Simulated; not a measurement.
**BLYP/3-21G run of H2S (SMILES S)**

What is the electronic atomisation energy of H2S at BLYP/3-21G? 

Program for the calculation: unnamed code.

56 further runs of the same task are left out: 2 that didn't finish, 54 set aside as unsound or not needed.

**1. The system as given**

H2S: 3 atoms, total charge 0, spin state singlet. SMILES: `S`. The shape is that of a PBE0-D4/def2-TZVP optimisation.

Bond lengths: S1–H2 1.341 Å, S1–H3 1.341 Å. Angles: H2–S1–H3 92.3°.

**2. A single-point energy at BLYP/3-21G**

run.yaml reads:

```yaml
basis:
  gaussian:
    orbitals: 3-21G.json
crystal:
  periodic: [false, false, false]
  atoms:
    - {symbol: S, position_ang: [0.495500, -0.280600, 0.243900]}
    - {symbol: H, position_ang: [0.097900, 0.997700, 0.162400]}
    - {symbol: H, position_ang: [-0.593400, -0.717100, -0.406300]}
magnetization:
  spin_polarized: false
hamiltonian:
  xc: {name: BLYP}
accuracy: high
```

The basis set 3-21G is read from a file made from the Basis Set Exchange's data (not shown).

Started as:

```bash
$ dft run run.yaml --threads 1 --pin off --max-ram 2610MiB --events-out events.jsonl --progress --plain --runs-dir runs
```

Standard output:

```text
Warning: RAYON_NUM_THREADS=1 ignored (pool sized by the plan → 1); use --threads N
Functional definition: BLYP
  name "BLYP"
  parameter beta = 0.0042
  parameter a = 0.04918
  parameter b = 0.132
  parameter c = 0.2533
  parameter d = 0.349
  exchange = b88_x(beta = beta)
  correlation = lyp_c(a = a, b = b, c = c, d = d)
315 factors; integrals over basis functions are off by at most 4.1e-9 eV
mean field evaluation 1: about -10812.7488 eV, gradient 1.3e1 eV
mean field evaluation 2: about -10812.4437 eV, gradient 1.7e1 eV
mean field evaluation 4: about -10813.2993 eV, gradient 1.2e-1 eV
mean field evaluation 8: about -10813.2844 eV, gradient 4.4e-4 eV
mean field -10813.28439024 eV, -397.3808718340 hartree, gradient 1.1e-8 eV, S^2 0.000000; 0 other end points of the search recorded, 0 dependent functions left out
reference -10813.28442232 eV, -397.3808730130 hartree; 9, 9 occupied and 8, 8 virtual orbitals, 315 factors
Total energy: -10813.28442232 eV, -397.3808730130 hartree
```

Run time: 0.55 s. Hardware: 1 thread of Arm Neoverse V1, shared host.

**3. The H atom at the same level**

in.yaml reads:

```yaml
crystal:
  periodic: [false, false, false]
  atoms:
    - {symbol: H, position_ang: [0.000000, 0.000000, 0.000000]}
basis:
  gaussian: {orbitals: 3-21G.json}
accuracy: high
magnetization: {spin_polarized: true, initial_magnetization: 1}
hamiltonian: {xc: {name: BLYP}}
```

The basis set 3-21G is read from a file made from the Basis Set Exchange's data (not shown).

Started as:

```bash
$ dft run in.yaml --threads 1 --pin off --max-ram 2610MiB --events-out events.jsonl --progress --plain --runs-dir runs
```

Standard output:

```text
Warning: RAYON_NUM_THREADS=1 ignored (pool sized by the plan → 1); use --threads N
[... 9 set-up lines as earlier in the session ...]
3 factors; integrals over basis functions are off by at most 1.3e-8 eV
mean field evaluation 1: about -13.3939 eV, gradient 2.0e-1 eV
mean field evaluation 2: about -13.3929 eV, gradient 2.2e-1 eV
mean field evaluation 4: about -13.3933 eV, gradient 1.4e-6 eV
mean field evaluation 8: about -13.3933 eV, gradient 1.1e-9 eV
mean field -13.39327765 eV, -0.4921938755 hartree, gradient 9.1e-9 eV, S^2 0.750000; 0 other end points of the search recorded, 0 dependent functions left out
reference -13.39329494 eV, -0.4921945107 hartree; 1, 0 occupied and 1, 2 virtual orbitals, 3 factors
Total energy: -13.39329494 eV, -0.4921945107 hartree
```

Wall time 0.12 s (1 thread of Arm Neoverse V1, shared host).

**4. The S atom at the same level**

run.yaml reads:

```yaml
crystal:
  periodic: [false, false, false]
  atoms:
    - symbol: S
      position_ang: [0.000000, 0.000000, 0.000000]
basis:
  gaussian:
    orbitals: 3-21G.json
accuracy: high
magnetization:
  spin_polarized: true
  initial_magnetization: 2
hamiltonian:
  xc: {name: BLYP}
```

The basis set 3-21G is read from a file made from the Basis Set Exchange's data (not shown).

Run the same way, it converges to -396.13854 Eh (log not shown).

**5. Results**

Level: BLYP/3-21G.

```
                     quantity          value
       molecule: total energy  -397.38087 Eh
         H atom: total energy    -0.49219 Eh
                 H atom: ⟨S²⟩          0.750
         S atom: total energy  -396.13854 Eh
                 S atom: ⟨S²⟩          2.000
electronic atomisation energy       7.019 eV
```

Taking the molecule apart into free atoms costs 7.02 eV (677 kJ/mol), before zero-point energy and without spin-orbit coupling. The basis has no polarisation functions, which makes bonds too weak.
